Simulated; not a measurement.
# YAl2Ge2: a Al atom hops into a vacancy

Aim: the barrier for Al10 to jump 3.07 Å into the empty Al site beside it, in a 2×2×1 supercell of YAl2Ge2 with one Al atom removed. The band relaxes its own ends first.

Program: an electronic-structure code. Level of theory: DFT PBE, plane waves, PAW, scalar-relativistic, no spin polarisation. These are calculated values, not measurements.

## Step 1: Starting point

The cell holds 19 atoms (Al7Ge8Y4): a = 8.332 Å, b = 8.332 Å, c = 6.637 Å, α = 90.00°, β = 90.00°, γ = 120.00°.

The empty site lies at (2.10, 6.02, 4.29) Å, and Al10 starts at (0.02, 4.82, 2.38) Å. All atoms were shaken by about 0.02 Å to break the symmetry.

Its coordinates follow in the input file.

## Step 2: Nudged elastic band

crystal.atoms is the first end and neb.final_atoms the second, which differs in Al10 alone.

Input file input.yaml:

```yaml
crystal:
  lattice:
    - [8.33236708, 1.78e-06, 0.0]
    - [-4.166182, 7.21604245, 0.0]
    - [0.0, 0.0, 6.637159]
  atoms:
    - { symbol: "Y", position: [0.00429059, 0.00614867, 0.00435715] }
    - { symbol: Ge, position: [0.16638598, 0.33136613, 0.25625522] }
    - { symbol: Ge, position: [0.33774745, 0.16685031, 0.74164606] }
    - { symbol: Al, position: [0.16768183, 0.33397005, 0.64509697] }
    - { symbol: Al, position: [0.33463586, 0.16609108, 0.35585721] }
    - { symbol: "Y", position: [0.00380934, 0.50145812, 1.064e-05] }
    - { symbol: Ge, position: [0.17003881, 0.83936585, 0.25892664] }
    - { symbol: Ge, position: [0.33118609, 0.66412533, 0.73973801] }
    - { symbol: Al, position: [0.16770635, 0.83720164, 0.64106893] }
    - { symbol: Al, position: [0.33677336, 0.66816095, 0.35827338] }
    - { symbol: "Y", position: [0.49946909, 0.00067081, -0.0025936] }
    - { symbol: Ge, position: [0.66908439, 0.33898825, 0.25786416] }
    - { symbol: Ge, position: [0.8303491, 0.162514, 0.74179441] }
    - { symbol: Al, position: [0.66837646, 0.33693304, 0.63846074] }
    - { symbol: Al, position: [0.8344548, 0.1647852, 0.36024363] }
    - { symbol: "Y", position: [0.49885081, 0.49774173, 0.00098787] }
    - { symbol: Ge, position: [0.66494583, 0.82741958, 0.2557201] }
    - { symbol: Ge, position: [0.83314508, 0.66712218, 0.74682651] }
    - { symbol: Al, position: [0.83166373, 0.66426256, 0.3577856] }
kpoints:
  mp_grid: { grid: [2, 2, 2] }
magnetization:
  spin_polarized: false
scf:
  occupations: { method: fermi_dirac, width: 0.05 }
hamiltonian:
  pseudopotentials: { kind: paw }
  xc: pbe
basis:
  ecutwfc: 420
neb:
  images: 5
  relax_end_points: true
  climbing: true
  f_tol: 0.1
  max_iterations: 40
  order_check: false
  final_atoms:
    - { symbol: "Y", position: [0.00429059, 0.00614867, 0.00435715] }
    - { symbol: Ge, position: [0.16638598, 0.33136613, 0.25625522] }
    - { symbol: Ge, position: [0.33774745, 0.16685031, 0.74164606] }
    - { symbol: Al, position: [0.16768183, 0.33397005, 0.64509697] }
    - { symbol: Al, position: [0.33463586, 0.16609108, 0.35585721] }
    - { symbol: "Y", position: [0.00380934, 0.50145812, 1.064e-05] }
    - { symbol: Ge, position: [0.17003881, 0.83936585, 0.25892664] }
    - { symbol: Ge, position: [0.33118609, 0.66412533, 0.73973801] }
    - { symbol: Al, position: [0.16770635, 0.83720164, 0.64106893] }
    - { symbol: Al, position: [0.66955395, 0.83460824, 0.64709676] }
    - { symbol: "Y", position: [0.49946909, 0.00067081, -0.0025936] }
    - { symbol: Ge, position: [0.66908439, 0.33898825, 0.25786416] }
    - { symbol: Ge, position: [0.8303491, 0.162514, 0.74179441] }
    - { symbol: Al, position: [0.66837646, 0.33693304, 0.63846074] }
    - { symbol: Al, position: [0.8344548, 0.1647852, 0.36024363] }
    - { symbol: "Y", position: [0.49885081, 0.49774173, 0.00098787] }
    - { symbol: Ge, position: [0.66494583, 0.82741958, 0.2557201] }
    - { symbol: Ge, position: [0.83314508, 0.66712218, 0.74682651] }
    - { symbol: Al, position: [0.83166373, 0.66426256, 0.3577856] }
```

Run with:

```sh
dft run input.yaml --threads 4 --pin off --max-ram 8192MiB --backend cpu --events-out ev --progress --plain --runs-dir out
```

Output, shortened:

```text
Warning: neb: disabling space-group detection — the band's intermediate images generally break the endpoint symmetry, so no spatial operation reduces the k-mesh or symmetrises the density, except that a semilocal band can use its path's symmetry ahead of convergence; time reversal is [...]
Warning: RAYON_NUM_THREADS=4 ignored (pool sized by the plan → 4); use --threads N
[...]
Pseudopotentials: kind: paw
Pseudopotential: Y, paw, valence charge 11, recommended cutoff 420 eV (normal), Y.paw
Pseudopotential: Ge, paw, valence charge 14, recommended cutoff 420 eV (normal), Ge.paw
Pseudopotential: Al, paw, valence charge 3, recommended cutoff 420 eV (normal), Al.paw
Functional definition: PBE
[...]
parallel-image band execution: 4 concurrent image workers
NEB image 0
Crystal: 19 atoms, lattice volume = 399.071 Å³
Basis set: ecut = 420 eV, 7763 PW (Γ), exchange–correlation on 120×120×90 points (8 copies of the dense FFT grid, shifted against one another)
Bands: 108, of which v1, the nominal top of the filled ones, is band 89 counted from 1 (88 counted from 0)
Symmetry: 1 space group operations
k-points: 8
[...]
SCF iter   1: F=—  HF=-53524.584190 eV  |F-HF|=—  |Δ(HF+E_count)|=         —  Δρ=2.15e-3  dr2=6.46e-2  ethr=1.77e-3  ⟨swp⟩=6.0  Hψ=3223  notcnv=0
[...]
NSCF: frozen V_eff on 8 k-points
NEB image 6
[...]
NSCF: frozen V_eff on 8 k-points
NEB end point (image 0): max|allowed force component| = 7.373e-1 eV/Å (the criterion of neb.relax_end_points is 2.000e-2)
NEB end point (image 6): max|allowed force component| = 8.852e-1 eV/Å (the criterion of neb.relax_end_points is 2.000e-2)
NEB image 0, for its relaxation
[...]
NEB image 0, for its relaxation
[...]
NEB image 0, for its relaxation
[...]
SCF iter   3: F=—  HF=-53525.091271 eV  |F-HF|=—  |Δ(HF+E_count)|=   5.76e-2  Δρ=9.63e-4  dr2=8.77e-3  ethr=1.47e-4  ⟨swp⟩=2.5  Hψ=1206  notcnv=0  defer=66
```

## Step 3: The log goes on

Output, continued, shortened:

```text
SCF iter   4: F=—  HF=-53525.089651 eV  |F-HF|=—  |Δ(HF+E_count)|=   1.62e-3  Δρ=5.00e-4  dr2=2.40e-3  ethr=4.95e-6  ⟨swp⟩=2.0  Hψ=1443  notcnv=0  defer=66
[...]
NEB image 0, for its relaxation
[...]
NEB image 0, for its relaxation
[...]
NEB image 0
[...]
NSCF: frozen V_eff on 8 k-points
NEB end point (image 0): relaxed in 34 SCF iterations, 0.525737 eV lower, largest move of an atom 0.203 Å; not tested for a saddle point
NEB image 6, for its relaxation
[...]
NEB image 6, for its relaxation
[...]
NEB image 6, for its relaxation
[...]
NEB image 6, for its relaxation
[...]
NEB image 6, for its relaxation
[...]
NEB image 6
[...]
NSCF: frozen V_eff on 8 k-points
NEB end point (image 6): relaxed in 36 SCF iterations, 0.576651 eV lower, largest move of an atom 0.219 Å; not tested for a saddle point
NEB image 1
SCF iter   1: F=—  HF=-53524.455628 eV  |F-HF|=—  |Δ(HF+E_count)|=         —  Δρ=1.97e-3  dr2=5.63e-2  ethr=1.77e-3  ⟨swp⟩=6.1  Hψ=3388  notcnv=0  defer=1
```

## Step 4: More of the same log

The log, continued, shortened:

```text
[...]
SCF iter   2: F=—  HF=-53524.450660 eV  |F-HF|=—  |Δ(HF+E_count)|=   4.97e-3  Δρ=1.23e-3  dr2=2.47e-2  ethr=3.18e-5  ⟨swp⟩=1.9  Hψ=1045  notcnv=0  defer=20
[...]
NEB image 2
[...]
NEB image 3
[...]
NEB image 4
[...]
NEB image 5
[...]
SCF iter   8: F=-53524.441740 eV  HF=-53524.441740 eV  |F-HF|=3.64e-8  |Δ(HF+E_count)|=   2.06e-7  Δρ=2.69e-6  dr2=5.71e-8  ethr=5.65e-11  ⟨swp⟩=2.1  Hψ=3065  notcnv=0
[...]
NEB iter   1: max|band force component| = 4.837e0 eV/Å  barrier→ = 2.8186 eV  barrier← = 2.8185 eV  Δτ_max = 0.2000 Å  (64 SCF iters)
[...]
NEB iter   3: max|band force component| = 4.657e-1 eV/Å  barrier→ = 1.2291 eV  barrier← = 1.2290 eV  CI = image 3  Δτ_max = 0.0657 Å  (39 SCF iters)
[...]
NEB iter   4: max|band force component| = 6.001e-2 eV/Å  barrier→ = 1.1754 eV  barrier← = 1.1753 eV  CI = image 3  Δτ_max = 0.0000 Å  (38 SCF iters)
SCF converged after 8 iterations
[...]
    - { symbol: Al, position: [0.15896062853673404, 0.8210808763304307, 0.6447599011092342] }
    - { symbol: Al, position: [0.50086984120691, 0.7504202457044014, 0.5001479763662033] }
    - { symbol: Y, position: [0.5008964049607149, 0.01098062882839005, 0.00013087807246243443] }
    - { symbol: Ge, position: [0.6658674074404324, 0.33292931873319853, 0.2679449754951157] }
    - { symbol: Ge, position: [0.8187829406574856, 0.13557969004936476, 0.7359154005699186] }
    - { symbol: Al, position: [0.6814087387892522, 0.3406988482065943, 0.6525403522100153] }
    - { symbol: Al, position: [0.8428269867532167, 0.16300713762141672, 0.35552159302485675] }
    - { symbol: Y, position: [0.5008980467274414, 0.48990817412332, 0.00012987017714994887] }
    - { symbol: Ge, position: [0.6794935603396244, 0.8397426526659365, 0.20299832248566133] }
    - { symbol: Ge, position: [0.8187793810511932, 0.6831919232832607, 0.7359140105137902] }
    - { symbol: Al, position: [0.8428273290626022, 0.6798108334559148, 0.35551956674531504] }
```

Wall time 3.2 min (4 threads of Arm Neoverse V2, shared host); peak memory 2.5 GiB.

## Step 5: The band, image by image

The 5 inner images lie between the fixed ends 0 and 6. Energy is taken from image 0, and the path length is the program's own coordinate along the band.

| image | path (Å) | energy (eV) | Al10 x y z (Å) | band force (eV/Å) |
| --- | --- | --- | --- | --- |
| 0 | 0.000 | 0.0000 | 0.08 4.86 2.44 | - |
| 1 | 0.532 | 0.2132 | 0.34 5.01 2.69 | 0.032 |
| 2 | 1.064 | 0.7910 | 0.67 5.20 3.01 | 0.053 |
| 3* | 1.596 | 1.1754 | 1.05 5.42 3.32 | 0.060 |
| 4 | 2.127 | 0.7918 | 1.42 5.63 3.63 | 0.054 |
| 5 | 2.659 | 0.2140 | 1.76 5.82 3.94 | 0.031 |
| 6 | 3.190 | 0.0001 | 2.01 5.97 4.20 | - |

The star marks the climbing image.

image, energy (eV) and a bar:
```
        0      0.000 
        1      0.213 #####
        2      0.791 ####################
        3      1.175 ##############################
        4      0.792 ####################
        5      0.214 #####
        6      0.000
```

The top of the band by iteration:

| iteration | highest image above image 0 (eV) | largest band force (eV/Å) |
| --- | --- | --- |
| 1 | 2.8186 | 4.837 |
| 2 | 1.3871 | 1.362 |
| 3 | 1.2291 | 0.466 |
| 4 | 1.1754 | 0.060 |

Positions of all images (Å):

```xyz
19
Lattice="8.332 0.000 0.000 -4.166 7.216 0.000 0.000 0.000 6.637" Properties=species:S:1:pos:R:3 pbc="T T T" image=0 dE=0.0000
Y     0.023    0.013   -0.006
Ge   -0.023    2.425    1.704
Ge    2.089    1.206    4.884
Al   -0.088    2.462    4.314
Al    2.089    1.206    2.354
Y    -2.077    3.611   -0.050
Ge   -2.077    5.983    1.704
Ge    0.161    4.903    4.931
Al   -2.077    5.909    4.314
Al    0.079    4.856    2.436
Y     4.155    0.013   -0.006
Ge    4.201    2.425    1.704
Ge    6.255    1.027    4.931
Al    4.265    2.462    4.314
Al    6.255    1.121    2.436
Y     2.089    3.592   -0.006
Ge    2.089    6.017    1.513
Ge    4.017    4.903    4.931
Al    4.099    4.856    2.436
19
Lattice="8.332 0.000 0.000 -4.166 7.216 0.000 0.000 0.000 6.637" Properties=species:S:1:pos:R:3 pbc="T T T" image=1 dE=0.2132
Y     0.075    0.043   -0.009
Ge   -0.006    2.563    1.737
Ge    2.091    1.207    4.859
Al   -0.101    2.446    4.315
Al    2.031    1.173    2.322
Y    -2.134    3.579   -0.032
Ge   -1.949    5.929    1.737
Ge    0.052    4.841    5.121
Al   -2.099    5.906    4.315
Al    0.337    5.005    2.694
Y     4.155    0.052    0.000
Ge    4.170    2.408    1.738
Ge    6.256    0.990    4.901
Al    4.261    2.460    4.318
Al    6.296    1.169    2.397
Y     2.123    3.573    0.000
Ge    2.164    6.060    1.447
Ge    3.986    4.922    4.901
Al    4.161    4.868    2.397
19
Lattice="8.332 0.000 0.000 -4.166 7.216 0.000 0.000 0.000 6.637" Properties=species:S:1:pos:R:3 pbc="T T T" image=2 dE=0.7910
Y     0.097    0.056   -0.010
Ge    0.004    2.636    1.756
Ge    2.093    1.208    4.852
Al   -0.098    2.442    4.297
Al    2.005    1.157    2.307
Y    -2.170    3.558   -0.016
Ge   -1.881    5.902    1.756
Ge   -0.024    4.797    5.250
Al   -2.101    5.910    4.296
Al    0.672    5.199    3.005
Y     4.140    0.073    0.000
Ge    4.159    2.401    1.761
Ge    6.257    0.980    4.887
Al    4.257    2.458    4.323
Al    6.324    1.181    2.373
Y     2.134    3.549    0.000
Ge    2.184    6.072    1.381
Ge    3.978    4.928    4.887
Al    4.185    4.886    2.373
19
Lattice="8.332 0.000 0.000 -4.166 7.216 0.000 0.000 0.000 6.637" Properties=species:S:1:pos:R:3 pbc="T T T" image=3 dE=1.1754
Y     0.110    0.064    0.000
Ge    0.003    2.636    1.755
Ge    2.099    1.212    4.861
Al   -0.083    2.438    4.279
Al    2.002    1.156    2.308
Y    -2.182    3.551    0.001
Ge   -1.882    5.901    1.755
Ge   -0.069    4.771    5.292
Al   -2.096    5.925    4.279
Al    1.047    5.415    3.320
Y     4.128    0.079    0.001
Ge    4.161    2.402    1.778
Ge    6.258    0.978    4.884
Al    4.258    2.458    4.331
Al    6.344    1.176    2.360
Y     2.133    3.535    0.001
Ge    2.163    6.060    1.347
Ge    3.976    4.930    4.884
Al    4.191    4.906    2.360
19
Lattice="8.332 0.000 0.000 -4.166 7.216 0.000 0.000 0.000 6.637" Properties=species:S:1:pos:R:3 pbc="T T T" image=4 dE=0.7918
Y     0.098    0.057    0.018
Ge    0.004    2.634    1.752
Ge    2.102    1.214    4.878
Al   -0.064    2.433    4.266
Al    2.004    1.157    2.317
Y    -2.169    3.558    0.012
Ge   -1.883    5.902    1.752
Ge   -0.090    4.759    5.259
Al   -2.091    5.944    4.266
Al    1.422    5.632    3.634
Y     4.127    0.066    0.001
Ge    4.168    2.406    1.787
Ge    6.256    0.979    4.883
Al    4.256    2.457    4.332
Al    6.359    1.173    2.343
Y     2.120    3.541    0.001
Ge    2.118    6.033    1.389
Ge    3.975    4.929    4.883
Al    4.195    4.920    2.343
19
Lattice="8.332 0.000 0.000 -4.166 7.216 0.000 0.000 0.000 6.637" Properties=species:S:1:pos:R:3 pbc="T T T" image=5 dE=0.2140
Y     0.062    0.036    0.034
Ge    0.005    2.624    1.739
Ge    2.090    1.207    4.901
Al   -0.036    2.445    4.242
Al    2.000    1.154    2.321
Y    -2.146    3.571    0.011
Ge   -1.891    5.908    1.739
Ge   -0.070    4.770    5.192
Al   -2.066    5.963    4.242
Al    1.756    5.825    3.944
Y     4.138    0.042    0.002
Ge    4.170    2.407    1.780
Ge    6.267    1.051    4.902
Al    4.229    2.442    4.317
Al    6.362    1.169    2.324
Y     2.105    3.563    0.002
Ge    2.043    5.990    1.518
Ge    4.043    4.902    4.902
Al    4.193    4.925    2.324
19
Lattice="8.332 0.000 0.000 -4.166 7.216 0.000 0.000 0.000 6.637" Properties=species:S:1:pos:R:3 pbc="T T T" image=6 dE=0.0001
Y     0.005    0.003    0.052
Ge    0.006    2.585    1.706
Ge    2.060    1.189    4.936
Al    0.005    2.495    4.202
Al    1.996    1.152    2.328
Y    -2.094    3.602    0.008
Ge   -1.925    5.928    1.706
Ge    0.006    4.814    5.127
Al   -2.003    5.973    4.202
Al    2.014    5.973    4.202
Y     4.172    0.022    0.008
Ge    4.172    2.409    1.754
Ge    6.284    1.189    4.936
Al    4.172    2.409    4.285
Al    6.347    1.152    2.327
Y     2.105    3.602    0.008
Ge    1.936    5.928    1.706
Ge    4.172    4.847    4.936
Al    4.172    4.921    2.328
```

## Step 6: What came out

```
                    quantity                                                                   value
      relaxation of the ends  0.526 eV lower, moves up to 0.20 Å; 0.577 eV lower, moves up to 0.22 Å
            barrier forwards                                                                 1.18 eV
           barrier backwards                                                                 1.18 eV
second end relative to first                                                                0.000 eV
               highest image                                                   3 of 0 to 6, climbing
             band iterations                                                                       4
```

**Reading.** Along this path the system climbs 1.18 eV from the first end (45 kT at 300 K), which at an assumed attempt frequency of 10^13 s⁻¹ means a rate near 10^-7 s⁻¹. The ends differ by 1 meV at most. The input switches the test of curvatures off, so the top was not shown to be a first-order saddle. The top still moved by 54 meV in the last iteration, which bounds the digits to trust. In 19 atoms the vacancy feels its images, and neither cell size nor mesh was tested. The k-mesh is coarse for this cell.
